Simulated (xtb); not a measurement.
# C2AuNO (SMILES N#[C][Au]<-[C-]#[O+]): a chain of runs, part 2 of 2

xtb 6.7.1 later snapshot.

**4. C2H2AuFNOSSi: a geometry optimisation at GFN2-xTB (run 3)**

File start.xyz:

```xyz
10
Au(CO)(CN)
Au     0.019700     0.295210     0.033040
C      0.053820     0.248250     1.911050
O      0.040190    -0.281600     2.912880
C     -0.039630    -0.046740    -1.860730
N     -0.074080    -0.215130    -2.996240
F      5.560780    -1.246110    -2.133680
Si     4.924530    -1.559800    -3.571680
S      2.805460    -1.651330    -3.519420
H      5.245740    -0.413700    -4.467100
H      2.754110    -2.787340    -2.802350
```

Run with:

```
$ xtb start.xyz --uhf 1 --opt tight --gfn 2 > xtb.out 2> xtb.err
```

Log:

```text
* xtb version 6.7.1
   ID    Z sym.   atoms
    1   79 Au     1
    2    6 C      2, 4
    3    8 O      3
    4    7 N      5
    5    9 F      6
    6   14 Si     7
    7   16 S      8
    8    1 H      9, 10

           -------------------------------------------------
          |                Calculation Setup                |
           -------------------------------------------------

          program call               : xtb start.xyz --uhf 1 --opt tight --gfn 2
          coordinate file            : start.xyz
          omp threads                :                     1

molecular fragmentation (1/2 indicates fragments):
1111122222
# atoms in fragment 1/2:     5     5
 fragment masses (1/2) :      250.99       81.16
CMA distance (Bohr)    :  10.570
constraining FC (au)   :  0.0500

           -------------------------------------------------
          |                 G F N 2 - x T B                 |
           -------------------------------------------------

      * Hamiltonian:
        H0-scaling (s, p, d)           1.850000    2.230000    2.230000
        zeta-weighting                 0.500000
      * Dispersion:
        s8                             2.700000
        a1                             0.520000
        a2                             5.000000
        s9                             5.000000
      * Repulsion:
        kExp                           1.500000    1.000000
        rExp                           1.000000
      * Coulomb:
        alpha                          2.000000
        third order                    shell-resolved
        anisotropic                    true
        a3                             3.000000
        a5                             4.000000
        cn-shift                       1.200000
        cn-exp                         4.000000
        max-rad                        5.000000

          ...................................................
          :                      SETUP                      :
          :.................................................:
          :  # basis functions                  52          :
          :  # atomic orbitals                  49          :
          :  # shells                           21          :
          :  # electrons                        49          :
          :  max. iterations                   250          :
          :  Hamiltonian                  GFN2-xTB          :
          :  restarted?                      false          :
          :  GBSA solvation                  false          :
          :  PC potential                    false          :
          :  electronic temp.          300.0000000     K    :
          :  accuracy                    1.0000000          :
          :  -> integral cutoff          0.2500000E+02      :
          :  -> integral neglect         0.1000000E-07      :
          :  -> SCF convergence          0.1000000E-05 Eh   :
          :  -> wf. convergence          0.1000000E-03 e    :
          :  Broyden damping             0.4000000          :
          :  net charge                          0          :
          :  unpaired electrons                  1          :
          ...................................................

 iter      E             dE          RMSdq      gap      omega  full diag
   1    -25.8606230 -0.258606E+02  0.981E+00    2.26       0.0  T
   2    -25.9307293 -0.701063E-01  0.558E+00    0.62       1.0  T
   3    -25.8944325  0.362968E-01  0.423E+00    0.44       1.0  T
[... 16 lines of this table left out ...]
  20    -25.9950604 -0.619501E-09  0.185E-04    0.21     170.6  T

   *** convergence criteria satisfied after 20 iterations ***

         #    Occupation            Energy/Eh            Energy/eV
      -------------------------------------------------------------
         1        2.0000           -0.8579334             -23.3456
       ...           ...                  ...                  ...
        19        2.0000           -0.4379745             -11.9179
        20        2.0000           -0.4373598             -11.9012
        21        2.0000           -0.4339712             -11.8090
[... 8 lines of this table left out ...]
        30                         -0.1793145              -4.8794
       ...                                ...                  ...
        49                          1.0024539              27.2782
      -------------------------------------------------------------
                  HL-Gap            0.0075734 Eh            0.2061 eV
             Fermi-level           -0.3332431 Eh           -9.0680 eV

 SCC (total)                   0 d,  0 h,  0 min,  0.014 sec
 SCC setup                      ...        0 min,  0.000 sec (  0.524%)
 Dispersion                     ...        0 min,  0.000 sec (  0.321%)
 classical contributions        ...        0 min,  0.000 sec (  0.052%)
 integral evaluation            ...        0 min,  0.001 sec ( 10.286%)
 iterations                     ...        0 min,  0.010 sec ( 69.160%)
 molecular gradient             ...        0 min,  0.003 sec ( 18.426%)
 printout                       ...        0 min,  0.000 sec (  1.134%)

[... 36 lines left out ...]
          :   energy convergence         0.1000000E-05 Eh   :
[... 44 lines left out ...]
 * total energy  :   -25.7695228 Eh     change       -0.1526994E-02 Eh
[... 50 lines left out ...]
 * total energy  :   -25.7701005 Eh     change       -0.2420405E-02 Eh
[... 50 lines left out ...]
 * total energy  :   -25.7703593 Eh     change       -0.8122898E-04 Eh
[... 50 lines left out ...]
 * total energy  :   -25.7706134 Eh     change       -0.5572327E-04 Eh
[... 50 lines left out ...]
 * total energy  :   -25.7711431 Eh     change       -0.1903219E-03 Eh
[... 50 lines left out ...]
 * total energy  :   -25.7721883 Eh     change       -0.1311470E-03 Eh
[... 50 lines left out ...]
 * total energy  :   -25.7732227 Eh     change       -0.7366824E-03 Eh
[... 61 lines left out ...]
 * total energy  :   -25.7733580 Eh     change        0.3916238E-03 Eh
[... 50 lines left out ...]
 * total energy  :   -25.7741025 Eh     change       -0.1119433E-03 Eh
[... 50 lines left out ...]
 * total energy  :   -25.7745783 Eh     change       -0.1503923E-03 Eh
[... 50 lines left out ...]
 * total energy  :   -25.7752254 Eh     change       -0.1774220E-03 Eh
[... 50 lines left out ...]
 * total energy  :   -25.7757111 Eh     change       -0.1444772E-02 Eh
[... 50 lines left out ...]
 * total energy  :   -25.7762874 Eh     change       -0.2373585E-03 Eh
[... 50 lines left out ...]
 * total energy  :   -25.7770855 Eh     change       -0.5683075E-04 Eh
[... 61 lines left out ...]
 * total energy  :   -25.7769663 Eh     change        0.3733644E-03 Eh
[... 50 lines left out ...]
 * total energy  :   -25.7776705 Eh     change       -0.8732893E-04 Eh
[... 50 lines left out ...]
 * total energy  :   -25.7779500 Eh     change       -0.1536905E-03 Eh
[... 50 lines left out ...]
 * total energy  :   -25.7785146 Eh     change       -0.1334561E-03 Eh
[... 50 lines left out ...]
 * total energy  :   -25.7791487 Eh     change       -0.1713041E-03 Eh
[... 50 lines left out ...]
 * total energy  :   -25.7794063 Eh     change        0.2036542E-05 Eh
[... 50 lines left out ...]
 * total energy  :   -25.7796479 Eh     change       -0.4258285E-04 Eh
[... 50 lines left out ...]
 * total energy  :   -25.7797712 Eh     change       -0.3467168E-04 Eh
[... 61 lines left out ...]
 * total energy  :   -25.7797787 Eh     change        0.3327680E-04 Eh
[... 52 lines left out ...]
 * total energy  :   -25.7798510 Eh     change       -0.3571530E-04 Eh
[... 50 lines left out ...]
 * total energy  :   -25.7798870 Eh     change       -0.3322699E-04 Eh
[... 52 lines left out ...]
 * total energy  :   -25.7799058 Eh     change       -0.2992275E-05 Eh
[... 52 lines left out ...]
 * total energy  :   -25.7799214 Eh     change       -0.4064798E-05 Eh
[... 52 lines left out ...]
 * total energy  :   -25.7799273 Eh     change       -0.1147626E-05 Eh
[... 41 lines left out ...]
   *** GEOMETRY OPTIMIZATION CONVERGED AFTER 85 ITERATIONS ***
[... 54 lines left out ...]
          |                Final Singlepoint                |
[... 30 lines left out ...]
   *** convergence criteria satisfied after 3 iterations ***
[... 16 lines left out ...]
 SCC (total)                   0 d,  0 h,  0 min,  0.006 sec
 SCC setup                      ...        0 min,  0.000 sec (  0.774%)
 Dispersion                     ...        0 min,  0.000 sec (  0.445%)
 classical contributions        ...        0 min,  0.000 sec (  0.122%)
 integral evaluation            ...        0 min,  0.001 sec ( 22.662%)
 iterations                     ...        0 min,  0.002 sec ( 30.826%)
 molecular gradient             ...        0 min,  0.003 sec ( 42.257%)
 printout                       ...        0 min,  0.000 sec (  2.672%)

         :::::::::::::::::::::::::::::::::::::::::::::::::::::
         ::                     SUMMARY                     ::
         :::::::::::::::::::::::::::::::::::::::::::::::::::::
         :: total energy             -25.779928118871 Eh    ::
         :: gradient norm              0.000548483861 Eh/a0 ::
         :: HOMO-LUMO gap              0.393291396599 eV    ::
         ::.................................................::
         :: SCC energy               -26.007279242215 Eh    ::
         :: -> isotropic ES            0.058087775943 Eh    ::
         :: -> anisotropic ES          0.000042450271 Eh    ::
         :: -> anisotropic XC          0.016579327069 Eh    ::
         :: -> dispersion             -0.009965630981 Eh    ::
         :: repulsion energy           0.227351123344 Eh    ::
         :: add. restraining           0.000000000000 Eh    ::
         :: total charge              -0.000000000000 e     ::
         :::::::::::::::::::::::::::::::::::::::::::::::::::::

           -------------------------------------------------
          |                Property Printout                |
           -------------------------------------------------

    * Orbital Energies and Occupations

         #    Occupation            Energy/Eh            Energy/eV
      -------------------------------------------------------------
         1        2.0000           -0.8569362             -23.3184
       ...           ...                  ...                  ...
        13        2.0000           -0.5003213             -13.6144
        14        2.0000           -0.4887257             -13.2989
        15        2.0000           -0.4682125             -12.7407
[... 20 lines of this table left out ...]
        36                         -0.0328413              -0.8937
       ...                                ...                  ...
        49                          0.9915318              26.9810
      -------------------------------------------------------------
                  HL-Gap            0.0144532 Eh            0.3933 eV
             Fermi-level           -0.3397765 Eh           -9.2458 eV

     #   Z          covCN         q      C6AA      α(0)
     1  79          1.975     0.205   278.040    31.942
     2   6          1.831     0.134    27.878     8.530
     3   8          0.858    -0.059    15.920     5.350
[... 6 lines of this table left out ...]
    10   1          0.923     0.181     1.200     1.713

 Mol. C6AA /au·bohr⁶  :       4644.292574
 Mol. C8AA /au·bohr⁸  :     235812.039089
 Mol. α(0) /au        :        121.195856

Wiberg/Mayer (AO) data.
largest (>0.10) Wiberg bond orders for each atom

 ---------------------------------------------------------------------------
     #   Z sym  total        # sym  WBO       # sym  WBO       # sym  WBO
 ---------------------------------------------------------------------------
     1  79      1.972 --     2      0.892     4      0.821     3      0.159
     2   6      3.421 --     3      2.406     1      0.892
     3   8      2.581 --     2      2.406     1      0.159
[... 6 lines of this table left out ...]
    10   1      0.967 --     8      0.943
 ---------------------------------------------------------------------------

Topologies differ in total number of bonds
Writing topology from bond orders to xtbtopo.mol

molecular dipole:
                 x           y           z       tot (Debye)
 q only:       -0.281      -0.739       0.780
   full:       -0.176      -0.747       1.442       4.152
molecular quadrupole (traceless):
                xx          xy          yy          xz          yz          zz
 q only:       -2.571      -4.479       4.523      -1.611      10.502      -1.952
  q+dip:        0.175      -3.254       5.467       0.548       8.145      -5.642
   full:        1.795      -3.380       5.290       0.165       9.572      -7.085

           -------------------------------------------------
          |                Geometry Summary                 |
           -------------------------------------------------

      molecular mass/u    :      332.1587195
   center of mass at/Å    :        1.1568699      -0.3519609      -1.0941192
  moments of inertia/u·Å² :        0.3776185E+03   0.1210334E+04   0.1554051E+04
rotational constants/cm⁻¹ :        0.4464197E-01   0.1392808E-01   0.1084754E-01

 * 7 selected distances

     #   Z          #   Z                                           value/Å
     1  79          2   6                                         1.8772964
     2   6          3   8                                         1.1321625 (min)
     1  79          4   6                                         1.9240104
     4   6          5   7                                         1.1501437
     7  14          8  16                                         2.1691784 (max)
     7  14          9   1                                         1.4368848
     8  16         10   1                                         1.3268075

 * 6 distinct bonds (by element types)

   Z      Z             #   av. dist./Å        max./Å        min./Å
   6 C    7 N           1     1.1501437     1.1501437     1.1501437
   6 C    8 O           1     1.1321625     1.1321625     1.1321625
   1 H   14 Si          1     1.4368848     1.4368848     1.4368848
   1 H   16 S           1     1.3268075     1.3268075     1.3268075
  14 Si  16 S           1     2.1691784     2.1691784     2.1691784
   6 C   79 Au          2     1.9006534     1.9240104     1.8772964

optimized geometry written to: xtbopt.xyz

           -------------------------------------------------
          | TOTAL ENERGY              -25.779928118871 Eh   |
          | GRADIENT NORM               0.000548483861 Eh/α |
          | HOMO-LUMO GAP               0.393291396599 eV   |
           -------------------------------------------------

------------------------------------------------------------------------
------------------------------------------------------------------------
 total:
 * wall-time:     0 d,  0 h,  0 min,  0.808 sec
 *  cpu-time:     0 d,  0 h,  0 min,  0.808 sec
 * ratio c/w:     1.000 speedup
 SCF:
 * wall-time:     0 d,  0 h,  0 min,  0.014 sec
 *  cpu-time:     0 d,  0 h,  0 min,  0.014 sec
 * ratio c/w:     1.000 speedup
 ANC optimizer:
 * wall-time:     0 d,  0 h,  0 min,  0.786 sec
 *  cpu-time:     0 d,  0 h,  0 min,  0.786 sec
 * ratio c/w:     1.000 speedup
```

Standard error:

```text
normal termination of xtb
```

It also wrote xtbopt.xyz:

```text
10
 energy: -25.779928118871 gnorm: 0.000548483861 xtb: 6.7.1
Au           0.26153984903472        0.09117266527807       -0.62870033001925
C            0.35869985114706       -0.67158921521349        1.08389873422744
O            0.77002712202304       -1.34543476774457        1.89539959071524
C            0.47995241946758        0.63445868752306       -2.46144463407773
N            0.67427868048120        0.91550541800901       -3.55966147681994
F            5.14532985912384       -1.16582722536747       -3.27830071020705
Si           3.55829699947827       -1.49159489486131       -3.36807761690952
S            2.99775161603355       -1.83576824256977       -1.30103439973205
H            2.93063355518857       -0.30868207983244       -3.88903191573015
H            4.11411004799851       -2.48053034521701       -0.98727724144426
```

It took 0.82 s on 1 thread of Arm Neoverse V1, shared host.

Steps, from the record of the run:

```
step  energy from the first frame kept (eV)
   0                                 0.0000
   4                                -0.0573
   8                                -0.0663
  12                                -0.0805
  16                                -0.1141
  20                                -0.1440
  24                                -0.1631
  28                                -0.1791
  32                                -0.2038
  36                                -0.2192
  40                                -0.2473
  44                                -0.2596
  48                                -0.2667
  52                                -0.2862
  56                                -0.3076
  60                                -0.3159
  64                                -0.3204
  68                                -0.3204
  72                                -0.3227
  76                                -0.3241
  80                                -0.3246
  84                                -0.3247
```

After the run. Bond lengths: Au1–C2 1.877 Å, C2–O3 1.132 Å, Au1–C4 1.924 Å, C4–N5 1.150 Å, F6–Si7 1.623 Å, Si7–S8 2.169 Å, Si7–H9 1.437 Å, S8–H10 1.327 Å. Angles: Au1–C2–O3 156.1°, C2–Au1–C4 167.9°, Au1–C4–N5 176.1°, F6–Si7–S8 103.4°, F6–Si7–H9 106.4°, S8–Si7–H9 111.3°, Si7–S8–H10 94.9°.

**5. Outcome**

What follows sums up all 2 parts.

| quantity | value |
| --- | --- |
| run 1, GFN2-xTB: total energy at the end | -15.02111 Eh |
| run 1, GFN2-xTB: dipole moment | 5.91 D |
| run 1, GFN2-xTB: HOMO energy | -10.48 eV |
| run 1, GFN2-xTB: LUMO energy | -8.77 eV |
| run 1, GFN2-xTB: HOMO–LUMO gap | 1.72 eV |
| run 1, GFN2-xTB: dispersion energy | -7.89 kJ/mol |
| run 1, GFN2-xTB: mean polarisability (D4 model) | 62.4 bohr³ |
| SiH2SF: total energy at the end | -10.74916 Eh |
| SiH2SF: dipole moment | 1.37 D |
| SiH2SF: HOMO energy (partly filled) | -8.90 eV |
| SiH2SF: LUMO energy | -5.65 eV |
| SiH2SF: dispersion energy | -6.72 kJ/mol |
| SiH2SF: mean polarisability (D4 model) | 59.0 bohr³ |
| C2H2AuFNOSSi: total energy at the end | -25.77993 Eh |
| C2H2AuFNOSSi: dipole moment | 4.15 D |
| C2H2AuFNOSSi: HOMO energy (partly filled) | -8.97 eV |
| C2H2AuFNOSSi: LUMO energy | -8.58 eV |
| C2H2AuFNOSSi: dispersion energy | -26.16 kJ/mol |
| C2H2AuFNOSSi: mean polarisability (D4 model) | 121.2 bohr³ |

The optimisation (run 1, GFN2-xTB) took 2 steps and changed the energy by -0.000 eV. Mulliken charges (run 1, GFN2-xTB) run from -0.24 on N5 to +0.21 on Au1. The optimisation (SiH2SF) took 20 steps and changed the energy by -0.059 eV. The optimisation (C2H2AuFNOSSi) took 85 steps and changed the energy by -0.325 eV. Mulliken charges (C2H2AuFNOSSi) run from -0.42 on S8 to +0.50 on Si7.
